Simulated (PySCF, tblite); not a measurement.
# CH₃BCl₂: Lewis adducts, NMR shifts, part 2 of 4

tblite 0.8.0 and PySCF 2.14.0. Atoms count from 0. The steps go on from the part before.

## 12. Single point (CH4BCl2−): wB97X-D3(BJ)/ma-def2-TZVP

Geometry: PBE0-D3(BJ)/ma-def2-SVP.

Job settings and geometry (Å):

```
{"job": {"kind": "sp", "xc": "wB97X", "basis": "ma-def2-TZVP", "d3": "d3bj", "grid": 2}, "charge": -1, "multiplicity": 1}
C     -0.722596    -0.169883     0.030746
B      0.809945     0.155903     0.373893
Cl     1.962720    -0.957800    -0.694845
Cl     1.196413     1.994305    -0.057582
H     -1.401081     0.469352     0.623229
H     -0.959162    -1.223318     0.264023
H     -0.945540    -0.001792    -1.037100
H      1.139674    -0.009799     1.540435
```

Output:

```text
coarse grid: 7904 points
cycle   1  E = -985.9968665045  dE =  2.342e-02  |g| = 3.778e-01  |ddm| = 1.768e+00
cycle   2  E = -986.0354632252  dE = -3.860e-02  |g| = 2.535e-01  |ddm| = 6.510e-01
cycle   3  E = -986.0474330383  dE = -1.197e-02  |g| = 2.841e-02  |ddm| = 2.070e-01
cycle   4  E = -986.0477648995  dE = -3.319e-04  |g| = 9.662e-03  |ddm| = 5.280e-02
cycle   5  E = -986.0478132500  dE = -4.835e-05  |g| = 4.971e-03  |ddm| = 2.457e-02
cycle   6  E = -986.0478221153  dE = -8.865e-06  |g| = 9.579e-04  |ddm| = 8.145e-03
final grid: 67400 points
cycle   7  E = -986.0361147547  dE = -3.949e-05  |g| = 6.345e-03  |ddm| = 3.145e-02
cycle   8  E = -986.0361172978  dE = -2.543e-06  |g| = 3.082e-03  |ddm| = 5.515e-03
cycle   9  E = -986.0361184635  dE = -1.166e-06  |g| = 3.469e-04  |ddm| = 2.141e-03
cycle  10  E = -986.0361184976  dE = -3.412e-08  |g| = 1.302e-04  |ddm| = 4.362e-04
cycle  11  E = -986.0361185034  dE = -5.773e-09  |g| = 3.072e-05  |ddm| = 2.047e-04
converged SCF energy = -986.0361185034
```

Wall time 7.7 s (1 thread of Arm Neoverse V1, shared host); peak memory 0.7 GiB.

## 13. Single point (CH₄BCl₂−): wB97X-D3(BJ)/ma-def2-TZVP in diethylether

Geometry: PBE0-D3(BJ)/ma-def2-SVP.

Settings changed since step 12:

```diff
@@ -1,2 +1,2 @@
-{"job": {"kind": "sp", "xc": "wB97X", "basis": "ma-def2-TZVP", "d3": "d3bj", "grid": 2}, "charge": -1, "multiplicity": 1}
+{"job": {"kind": "sp", "xc": "wB97X", "basis": "ma-def2-TZVP", "d3": "d3bj", "grid": 2, "solvent": "diethylether"}, "charge": -1, "multiplicity": 1}
 C     -0.722596    -0.169883     0.030746
```

Output:

```text
final grid: 67400 points
cycle   1  E = -986.1001183298  dE = -6.206e-04  |g| = 1.341e-02  |ddm| = 1.464e-01
cycle   2  E = -986.1001779659  dE = -5.964e-05  |g| = 7.728e-03  |ddm| = 4.085e-02
cycle   3  E = -986.1001945515  dE = -1.659e-05  |g| = 1.742e-03  |ddm| = 9.142e-03
cycle   4  E = -986.1001964122  dE = -1.861e-06  |g| = 6.654e-04  |ddm| = 7.260e-03
cycle   5  E = -986.1001965549  dE = -1.428e-07  |g| = 1.177e-04  |ddm| = 1.349e-03
cycle   6  E = -986.1001965637  dE = -8.817e-09  |g| = 3.116e-05  |ddm| = 4.009e-04
converged SCF energy = -986.1001965637
```

It took 4.3 s on 1 thread of Arm Neoverse V1, shared host; peak memory 0.75 GiB.

## 14. Single point (CH₃BCl₂): wB97X-D3(BJ)/ma-def2-TZVP in diethylether

Geometry: PBE0-D3(BJ)/ma-def2-SVP.

Job settings and geometry (Å):

```
{"job": {"kind": "sp", "xc": "wB97X", "basis": "ma-def2-TZVP", "d3": "d3bj", "grid": 2, "solvent": "diethylether"}, "charge": 0, "multiplicity": 1}
C     -0.735233    -0.188707    -0.015293
B      0.778576     0.164448    -0.027677
Cl     2.026627    -1.070548    -0.015145
Cl     1.306960     1.842845    -0.022918
H     -1.159023     0.116616     0.957757
H     -0.933107    -1.258649    -0.159687
H     -1.276290     0.394708    -0.777034
```

Output:

```text
final grid: 62024 points
cycle   1  E = -985.3645780626  dE = -1.314e-04  |g| = 6.981e-03  |ddm| = 4.539e-02
cycle   2  E = -985.3645921353  dE = -1.407e-05  |g| = 4.425e-03  |ddm| = 1.456e-02
cycle   3  E = -985.3645971879  dE = -5.053e-06  |g| = 9.982e-04  |ddm| = 3.754e-03
cycle   4  E = -985.3645978345  dE = -6.466e-07  |g| = 2.574e-04  |ddm| = 2.944e-03
cycle   5  E = -985.3645978733  dE = -3.876e-08  |g| = 5.333e-05  |ddm| = 6.380e-04
cycle   6  E = -985.3645978753  dE = -2.045e-09  |g| = 1.714e-05  |ddm| = 1.371e-04
converged SCF energy = -985.3645978753
```

Wall time 3.6 s (1 thread of Arm Neoverse V1, shared host); peak memory 0.69 GiB.

## 15. Single point (H−): wB97X-D3(BJ)/aug-cc-pVQZ in diethylether

Geometry: atom.

Job settings and geometry (Å):

```
{"job": {"kind": "sp", "xc": "wB97X", "basis": "aug-cc-pVQZ", "d3": "d3bj", "grid": 2, "solvent": "diethylether"}, "charge": -1, "multiplicity": 1}
H      0.000000     0.000000     0.000000
```

Output:

```text
final grid: 5376 points
cycle   1  E = -0.6303008722  dE = -1.605e-02  |g| = 5.137e-02  |ddm| = 4.605e-01
cycle   2  E = -0.6327739088  dE = -2.473e-03  |g| = 1.889e-02  |ddm| = 2.127e-01
cycle   3  E = -0.6333184573  dE = -5.445e-04  |g| = 2.214e-03  |ddm| = 1.329e-01
cycle   4  E = -0.6333283695  dE = -9.912e-06  |g| = 4.706e-05  |ddm| = 2.049e-02
cycle   5  E = -0.6333283730  dE = -3.572e-09  |g| = 6.272e-06  |ddm| = 4.877e-04
converged SCF energy = -0.6333283730
```

Run time: 0.06 s. Hardware: 1 thread of Arm Neoverse V1, shared host.

## 16. Relaxing the molecule with GFN2-xTB

This step treats CH₃BCl₂F−, `C[B-](F)(Cl)Cl`.

Job settings and geometry (Å):

```
{"job": {"kind": "relax", "xc": "GFN2-xTB", "basis": "xTB"}, "charge": -1, "multiplicity": 1}
C     -0.719000    -0.194800    -0.020600
B      0.767800     0.173100    -0.050700
Cl     2.044100    -1.078200    -0.012000
Cl     1.304500     1.857500    -0.043500
H     -1.162200     0.112800     0.969100
H     -0.944100    -1.260400    -0.168500
H     -1.275900     0.400500    -0.788000
F      1.327500     0.126900    -1.401400
```

Output:

```text
step      E/eV     max force
  0    -516.34955    8.546
  1    -518.31376    3.859
  2    -519.29473    2.236
  3    -519.61783    0.882
  4    -519.69844    0.887
  5    -519.75259    0.890
  6    -519.82699    0.772
  7    -519.88165    0.703
  8    -519.91665    0.411
  9    -519.92798    0.272
 10    -519.93303    0.197
 11    -519.93646    0.178
 12    -519.93955    0.193
 13    -519.94212    0.181
 14    -519.94449    0.130
 15    -519.94639    0.160
 16    -519.94771    0.123
 17    -519.94844    0.067
 18    -519.94887    0.058
 19    -519.94927    0.067
 20    -519.94970    0.087
 21    -519.95011    0.070
 22    -519.95040    0.050
 23    -519.95058    0.053
 24    -519.95072    0.042
 25    -519.95088    0.048
 26    -519.95107    0.044
 27    -519.95125    0.048
 28    -519.95138    0.037
 29    -519.95151    0.037
 30    -519.95170    0.052
 31    -519.95208    0.088
 32    -519.95284    0.145
 33    -519.95404    0.183
 34    -519.95558    0.154
 35    -519.95706    0.081
 36    -519.95762    0.068
 37    -519.95793    0.061
 38    -519.95810    0.041
 39    -519.95821    0.030
 40    -519.95825    0.027
 41    -519.95832    0.027
 42    -519.95839    0.037
 43    -519.95850    0.034
 44    -519.95856    0.018
 45    -519.95859    0.015
 46    -519.95861    0.016
 47    -519.95864    0.019
 48    -519.95865    0.013
 49    -519.95866    0.007
```

Step by step: (not every step is listed)

```tsv
step	energy from step 0 (eV)	largest force (eV/Å)
0	0.0000	8.5463
1	-1.9642	3.8586
2	-2.9452	2.2358
3	-3.2683	0.8818
4	-3.3489	0.8875
5	-3.4030	0.8904
6	-3.4774	0.7724
7	-3.5321	0.7025
8	-3.5671	0.4114
11	-3.5869	0.1783
14	-3.5949	0.1298
17	-3.5989	0.0670
20	-3.6001	0.0867
23	-3.6010	0.0535
26	-3.6015	0.0435
29	-3.6020	0.0369
32	-3.6033	0.1455
35	-3.6075	0.0807
38	-3.6085	0.0412
41	-3.6088	0.0273
44	-3.6090	0.0182
45	-3.6090	0.0151
46	-3.6091	0.0164
47	-3.6091	0.0189
48	-3.6091	0.0126
49	-3.6091	0.0073
```

Close pairs (by a distance rule), those that changed most:

```tsv
bond	before (Å)	after (Å)	change (Å)
B1–Cl3	1.768	1.886	+0.119
B1–Cl2	1.788	1.886	+0.098
C0–B1	1.532	1.622	+0.090
B1–F7	1.463	1.384	-0.079
C0–H4	1.127	1.088	-0.039
C0–H6	1.120	1.090	-0.030
C0–H5	1.099	1.090	-0.009
```

The next job starts from the end point, and lists it.

## 17. Vibrational analysis with GFN2-xTB

Job settings and geometry (Å):

```
{"job": {"kind": "ir", "xc": "GFN2-xTB", "basis": "xTB"}, "charge": -1, "multiplicity": 1}
C     -0.700504    -0.174624    -0.062277
B      0.850922     0.152014    -0.406260
Cl     1.986266    -1.026257     0.531161
Cl     1.282338     1.907898     0.131524
H     -0.906647    -0.082074     1.002301
H     -0.955563    -1.189690    -0.366141
H     -1.363619     0.508442    -0.592599
F      1.149463     0.041732    -1.753229
```

Output:

```text
mode    cm-1     km/mol
  1     138.5      0.02
  2     189.2      0.83
  3     212.7      0.03
  4     277.3      0.35
  5     289.5      2.42
  6     336.6      7.98
  7     465.5     20.02
  8     506.8     83.35
  9     788.2     58.97
 10     910.4    125.58
 11     926.9    124.38
 12    1032.6    197.02
 13    1382.7     13.35
 14    1510.1      0.38
 15    1511.8      0.17
 16    2994.1     85.51
 17    3002.6     42.04
 18    3021.3     23.23
ZPE 116.617  H(298)-E 136.363  G(298)-E 35.490 kJ/mol  S 338.33 J/(mol K)
```

Which atoms move in the most intense modes:

```tsv
cm⁻¹	km/mol	atoms
507	83.3	B1 74 %
788	59.0	F7 27 %, B1 26 %, H4 23 %, C0 20 %
910	125.6	H6 31 %, H5 31 %, C0 20 %, B1 15 %
927	124.4	B1 36 %, C0 21 %, H4 16 %, H5 13 %
1033	197.0	B1 69 %, F7 13 %
2994	85.5	H5 50 %, H6 42 %
3003	42.0	H6 47 %, H5 39 %
3021	23.2	H4 85 %
```

## 18. Optimising the geometry at PBE0-D3(BJ)/ma-def2-SVP

This step treats CH₃BCl₂F−, `C[B-](F)(Cl)Cl`.

Settings changed since step 17:

```diff
@@ -1,2 +1,2 @@
-{"job": {"kind": "ir", "xc": "GFN2-xTB", "basis": "xTB"}, "charge": -1, "multiplicity": 1}
+{"job": {"xc": "PBE0", "basis": "ma-def2-SVP", "d3": "d3bj", "grid": 1, "kind": "geom"}, "charge": -1, "multiplicity": 1}
 C     -0.700504    -0.174624    -0.062277
```

Output:

```text
step   0  E = -1084.36979051  max force = 0.014945
step   1  E = -1084.37120916  max force = 0.003387
step   2  E = -1084.37127602  max force = 0.000350
step   3  E = -1084.37129491  max force = 0.000429
step   4  E = -1084.37134316  max force = 0.000668
step   5  E = -1084.37134047  max force = 0.000240
optimisation converged
```

Wall time 21 s (1 thread of Arm Neoverse V1, shared host).

Along the way:

```tsv
step	energy from step 0 (eV)	largest force component (eV/Å)
0	0.0000	0.7685
1	-0.0386	0.1742
2	-0.0404	0.0180
3	-0.0409	0.0221
4	-0.0422	0.0343
5	-0.0422	0.0123
```

Distances of close pairs at the start and the end, largest changes first:

```tsv
bond	before (Å)	after (Å)	change (Å)
B1–Cl2	1.886	1.928	+0.042
B1–Cl3	1.886	1.927	+0.041
C0–B1	1.622	1.601	-0.021
C0–H6	1.090	1.104	+0.014
C0–H5	1.090	1.104	+0.014
C0–H4	1.088	1.101	+0.012
B1–F7	1.384	1.391	+0.007
```

The next job starts from the end point, and lists it.

```tsv
at the end point	value
point group (found at 0.08 Å tolerance)	Cs
rotational constants (GHz, main isotopes)	3.379, 2.244, 1.919
```

## 19. Harmonic vibrations (CH3BCl2F−): PBE0-D3(BJ)/ma-def2-SVP

Job settings and geometry (Å):

```
{"job": {"xc": "PBE0", "basis": "ma-def2-SVP", "d3": "d3bj", "grid": 2, "kind": "hessian"}, "charge": -1, "multiplicity": 1}
C     -0.691888    -0.135942    -0.008700
B      0.826993     0.110433    -0.451373
Cl     1.998798    -1.091759     0.496899
Cl     1.371108     1.902468     0.003256
H     -0.831966     0.008218     1.073521
H     -0.997406    -1.165611    -0.262814
H     -1.359154     0.564335    -0.540192
F      1.045269    -0.067347    -1.813710
```

Output:

```text
coarse grid: 8368 points
cycle   1  E = -1084.1848282636  dE =  9.626e-02  |g| = 5.554e-01  |ddm| = 2.773e+00
cycle   2  E = -1084.1679239952  dE =  1.690e-02  |g| = 7.043e-01  |ddm| = 1.259e+00
cycle   3  E = -1084.2589084978  dE = -9.098e-02  |g| = 9.026e-02  |ddm| = 5.738e-01
cycle   4  E = -1084.2606237621  dE = -1.715e-03  |g| = 1.545e-02  |ddm| = 1.046e-01
cycle   5  E = -1084.2606648708  dE = -4.111e-05  |g| = 5.468e-03  |ddm| = 2.534e-02
cycle   6  E = -1084.2606727243  dE = -7.853e-06  |g| = 8.101e-04  |ddm| = 7.748e-03
final grid: 73632 points
cycle   7  E = -1084.3712988485  dE = -2.211e-05  |g| = 5.278e-03  |ddm| = 2.472e-02
cycle   8  E = -1084.3712964809  dE =  2.368e-06  |g| = 6.061e-03  |ddm| = 1.257e-02
cycle   9  E = -1084.3713060692  dE = -9.588e-06  |g| = 4.185e-04  |ddm| = 7.195e-03
cycle  10  E = -1084.3713061150  dE = -4.574e-08  |g| = 1.132e-04  |ddm| = 9.665e-04
cycle  11  E = -1084.3713061182  dE = -3.200e-09  |g| = 3.365e-05  |ddm| = 1.700e-04
cycle  12  E = -1084.3713061184  dE = -2.738e-10  |g| = 8.988e-06  |ddm| = 5.331e-05
cycle  13  E = -1084.3713061184  dE = -1.455e-11  |g| = 2.514e-06  |ddm| = 9.804e-06
converged SCF energy = -1084.3713061184

mode    cm-1
  1     202.3
  2     219.0
  3     229.5
  4     298.1
  5     320.5
  6     357.1
  7     488.0
  8     568.4
  9     812.9
 10     910.1
 11     960.0
 12    1110.6
 13    1294.6
 14    1437.0
 15    1439.4
 16    3032.7
 17    3122.5
 18    3148.6
ZPE 119.335  H(298)-E 138.191  G(298)-E 39.311 kJ/mol  S 331.65 J/(mol K)
```

Wall time 1.8 min (1 thread of Arm Neoverse V1, shared host); peak memory 1.6 GiB.

Zero-point energy 119.33 kJ/mol (xTB gave 116.62).

## 20. Single point (CH3BCl2F−): wB97X-D3(BJ)/ma-def2-TZVP

Geometry: PBE0-D3(BJ)/ma-def2-SVP.

Settings changed since step 19:

```diff
@@ -1,2 +1,2 @@
-{"job": {"xc": "PBE0", "basis": "ma-def2-SVP", "d3": "d3bj", "grid": 2, "kind": "hessian"}, "charge": -1, "multiplicity": 1}
+{"job": {"kind": "sp", "xc": "wB97X", "basis": "ma-def2-TZVP", "d3": "d3bj", "grid": 2}, "charge": -1, "multiplicity": 1}
 C     -0.691888    -0.135942    -0.008700
```

Output:

```text
coarse grid: 8368 points
cycle   1  E = -1085.3189240065  dE =  2.088e-01  |g| = 6.278e-01  |ddm| = 1.864e+00
cycle   2  E = -1085.3514235025  dE = -3.250e-02  |g| = 6.414e-01  |ddm| = 7.712e-01
cycle   3  E = -1085.4072155036  dE = -5.579e-02  |g| = 6.969e-02  |ddm| = 2.806e-01
cycle   4  E = -1085.4082417590  dE = -1.026e-03  |g| = 2.916e-02  |ddm| = 8.291e-02
cycle   5  E = -1085.4084262682  dE = -1.845e-04  |g| = 5.022e-03  |ddm| = 3.242e-02
cycle   6  E = -1085.4084404541  dE = -1.419e-05  |g| = 1.974e-03  |ddm| = 1.591e-02
cycle   7  E = -1085.4084418566  dE = -1.402e-06  |g| = 6.565e-04  |ddm| = 4.108e-03
final grid: 73632 points
cycle   8  E = -1085.3973997619  dE = -6.767e-05  |g| = 9.699e-03  |ddm| = 3.776e-02
cycle   9  E = -1085.3974013796  dE = -1.618e-06  |g| = 8.276e-03  |ddm| = 7.628e-03
cycle  10  E = -1085.3974094391  dE = -8.059e-06  |g| = 1.244e-03  |ddm| = 3.329e-03
cycle  11  E = -1085.3974096370  dE = -1.980e-07  |g| = 1.671e-04  |ddm| = 7.456e-04
cycle  12  E = -1085.3974096455  dE = -8.475e-09  |g| = 4.859e-05  |ddm| = 2.618e-04
converged SCF energy = -1085.3974096455
```

It took 7.4 s on 1 thread of Arm Neoverse V1, shared host; peak memory 0.84 GiB.

## 21. Single point (CH₃BCl₂F−): wB97X-D3(BJ)/ma-def2-TZVP in diethylether

Geometry: PBE0-D3(BJ)/ma-def2-SVP.

Settings changed since step 20:

```diff
@@ -1,2 +1,2 @@
-{"job": {"kind": "sp", "xc": "wB97X", "basis": "ma-def2-TZVP", "d3": "d3bj", "grid": 2}, "charge": -1, "multiplicity": 1}
+{"job": {"kind": "sp", "xc": "wB97X", "basis": "ma-def2-TZVP", "d3": "d3bj", "grid": 2, "solvent": "diethylether"}, "charge": -1, "multiplicity": 1}
 C     -0.691888    -0.135942    -0.008700
```

Output:

```text
final grid: 73632 points
cycle   1  E = -1085.4613491901  dE = -6.145e-04  |g| = 1.391e-02  |ddm| = 1.572e-01
cycle   2  E = -1085.4614079175  dE = -5.873e-05  |g| = 8.115e-03  |ddm| = 4.446e-02
cycle   3  E = -1085.4614247945  dE = -1.688e-05  |g| = 1.817e-03  |ddm| = 9.704e-03
cycle   4  E = -1085.4614265978  dE = -1.803e-06  |g| = 7.289e-04  |ddm| = 7.905e-03
cycle   5  E = -1085.4614267433  dE = -1.455e-07  |g| = 1.770e-04  |ddm| = 1.554e-03
cycle   6  E = -1085.4614267527  dE = -9.355e-09  |g| = 8.593e-05  |ddm| = 3.375e-04
converged SCF energy = -1085.4614267527
```

Run time: 6 s. Hardware: 1 thread of Arm Neoverse V1, shared host; peak memory 0.93 GiB.

## 22. Single point (F−): wB97X-D3(BJ)/ma-def2-TZVP in diethylether

Geometry: atom.

Job settings and geometry (Å):

```
{"job": {"kind": "sp", "xc": "wB97X", "basis": "ma-def2-TZVP", "d3": "d3bj", "grid": 2, "solvent": "diethylether"}, "charge": -1, "multiplicity": 1}
F      0.000000     0.000000     0.000000
```

Output:

```text
final grid: 11608 points
cycle   1  E = -100.0087657338  dE = -7.080e-04  |g| = 3.022e-02  |ddm| = 8.017e-02
cycle   2  E = -100.0087436887  dE =  2.205e-05  |g| = 3.544e-02  |ddm| = 2.791e-02
cycle   3  E = -100.0089168165  dE = -1.731e-04  |g| = 2.925e-03  |ddm| = 1.307e-02
cycle   4  E = -100.0089191490  dE = -2.332e-06  |g| = 7.161e-05  |ddm| = 5.050e-03
cycle   5  E = -100.0089191498  dE = -8.087e-10  |g| = 4.191e-06  |ddm| = 5.565e-05
converged SCF energy = -100.0089191498
```

Run time: 0.1 s. Hardware: 1 thread of Arm Neoverse V1, shared host.

## 23. Relaxing the molecule with GFN2-xTB

This step treats CH6BCl2N, `C[B-]([NH3+])(Cl)Cl`.

Job settings and geometry (Å):

```
{"job": {"kind": "relax", "xc": "GFN2-xTB", "basis": "xTB"}, "charge": 0, "multiplicity": 1}
C     -0.719000    -0.194800    -0.020600
B      0.767800     0.173100    -0.050700
Cl     2.044100    -1.078200    -0.012000
Cl     1.304500     1.857500    -0.043500
H     -1.162200     0.112800     0.969100
H     -0.944100    -1.260400    -0.168500
H     -1.275900     0.400500    -0.788000
N      1.177600     0.286300     1.554000
H      2.179900     0.188700     1.684400
H      0.862000     1.168300     1.940500
H      0.710900    -0.462500     2.082700
```

Output:

```text
step      E/eV     max force
  0    -501.79855    4.822
  1    -502.71553    3.005
  2    -503.43275    1.490
  3    -503.59982    0.880
  4    -503.67046    0.836
  5    -503.73498    0.781
  6    -503.82908    1.080
  7    -503.90112    1.023
  8    -503.93477    0.490
  9    -503.94942    0.266
 10    -503.95720    0.148
 11    -503.95967    0.114
 12    -503.96105    0.121
 13    -503.96257    0.124
 14    -503.96431    0.128
 15    -503.96587    0.117
 16    -503.96690    0.085
 17    -503.96761    0.070
 18    -503.96829    0.071
 19    -503.96892    0.066
 20    -503.96942    0.057
 21    -503.96996    0.069
 22    -503.97072    0.101
 23    -503.97171    0.118
 24    -503.97280    0.102
 25    -503.97381    0.081
 26    -503.97466    0.077
 27    -503.97542    0.072
 28    -503.97607    0.069
 29    -503.97659    0.063
 30    -503.97721    0.078
 31    -503.97812    0.102
 32    -503.97928    0.101
 33    -503.98048    0.103
 34    -503.98153    0.086
 35    -503.98251    0.081
 36    -503.98376    0.090
 37    -503.98581    0.113
 38    -503.98942    0.162
 39    -503.99322    0.169
 40    -503.99558    0.274
 41    -503.96790    0.774
 42    -503.99976    0.158
 43    -504.00199    0.126
 44    -504.00721    0.136
 45    -504.00824    0.054
 46    -504.00861    0.055
 47    -504.00918    0.060
 48    -504.00951    0.059
 49    -504.01019    0.056
 50    -504.01070    0.053
 51    -504.01115    0.061
 52    -504.01147    0.055
 53    -504.01175    0.041
 54    -504.01192    0.028
 55    -504.01200    0.015
 56    -504.01203    0.014
 57    -504.01207    0.014
 58    -504.01210    0.012
 59    -504.01213    0.013
 60    -504.01214    0.012
 61    -504.01216    0.010
 62    -504.01217    0.010
```

Along the way: (not every step is listed)

```tsv
step	energy from step 0 (eV)	largest force (eV/Å)
0	0.0000	4.8223
1	-0.9170	3.0055
2	-1.6342	1.4902
3	-1.8013	0.8802
4	-1.8719	0.8357
5	-1.9364	0.7811
6	-2.0305	1.0803
7	-2.1026	1.0227
8	-2.1362	0.4895
12	-2.1625	0.1212
16	-2.1684	0.0849
20	-2.1709	0.0570
24	-2.1743	0.1017
28	-2.1775	0.0688
32	-2.1807	0.1012
36	-2.1852	0.0898
40	-2.1970	0.2740
44	-2.2087	0.1362
48	-2.2110	0.0586
52	-2.2129	0.0552
56	-2.2135	0.0140
57	-2.2135	0.0137
58	-2.2135	0.0121
59	-2.2136	0.0133
60	-2.2136	0.0123
61	-2.2136	0.0099
62	-2.2136	0.0097
```

Distances of close pairs at the start and the end, largest changes first:

```tsv
bond	before (Å)	after (Å)	change (Å)
C0–B1	1.532	1.605	+0.073
B1–Cl3	1.768	1.841	+0.073
B1–Cl2	1.788	1.840	+0.052
C0–H4	1.127	1.088	-0.039
C0–H6	1.120	1.087	-0.033
C0–H5	1.099	1.088	-0.011
N7–H10	1.029	1.018	-0.010
B1–N7	1.660	1.650	-0.010
```

The final coordinates are the input of the step that follows.

## 24. Vibrational analysis with GFN2-xTB

Job settings and geometry (Å):

```
{"job": {"kind": "ir", "xc": "GFN2-xTB", "basis": "xTB"}, "charge": 0, "multiplicity": 1}
C     -0.747917    -0.127531    -0.012452
B      0.804688     0.237703     0.167230
Cl     1.967877    -0.988572    -0.559958
Cl     1.242329     1.966088    -0.289547
H     -1.391847     0.570738     0.517738
H     -0.970226    -1.130724     0.344949
H     -1.043533    -0.094156    -1.057772
N      1.198130     0.192696     1.769177
H      2.212650     0.278681     1.831839
H      0.764075     0.977843     2.252310
H      0.909286    -0.691483     2.183999
```

Output:

```text
mode    cm-1     km/mol
  1      81.4      0.10
  2     155.1      0.02
  3     190.0     11.21
  4     206.5      7.29
  5     261.4      0.89
  6     269.8      1.99
  7     301.8     19.92
  8     468.7     10.90
  9     503.1      1.08
 10     598.9     39.03
 11     743.1     18.15
 12     782.8     54.61
 13     923.6     82.80
 14     955.8    136.80
 15    1009.6    103.11
 16    1266.6    319.05
 17    1405.7     30.77
 18    1446.6     64.92
 19    1464.9     52.01
 20    1493.3      3.22
 21    1508.1      4.37
 22    3026.4     46.40
 23    3029.0     17.74
 24    3056.1      5.78
 25    3360.2     45.51
 26    3369.2     31.24
 27    3383.1     16.22
ZPE 210.907  H(298)-E 233.586  G(298)-E 127.263 kJ/mol  S 356.61 J/(mol K)
```

The strongest bands and the atoms that carry them (share of the mass-weighted mode):

```tsv
cm⁻¹	km/mol	atoms
783	54.6	H9 34 %, H10 24 %, N7 15 %
924	82.8	H6 40 %, C0 21 %, B1 19 %
956	136.8	H5 26 %, H4 26 %, B1 20 %, C0 18 %
1010	103.1	B1 63 %, C0 18 %
1267	319.1	H8 29 %, H9 29 %, H10 28 %, N7 15 %
1447	64.9	H9 44 %, H10 41 %
1465	52.0	H8 54 %, H10 21 %, H9 18 %
3026	46.4	H5 69 %, H4 22 %
```

[end of part 2 of 4]
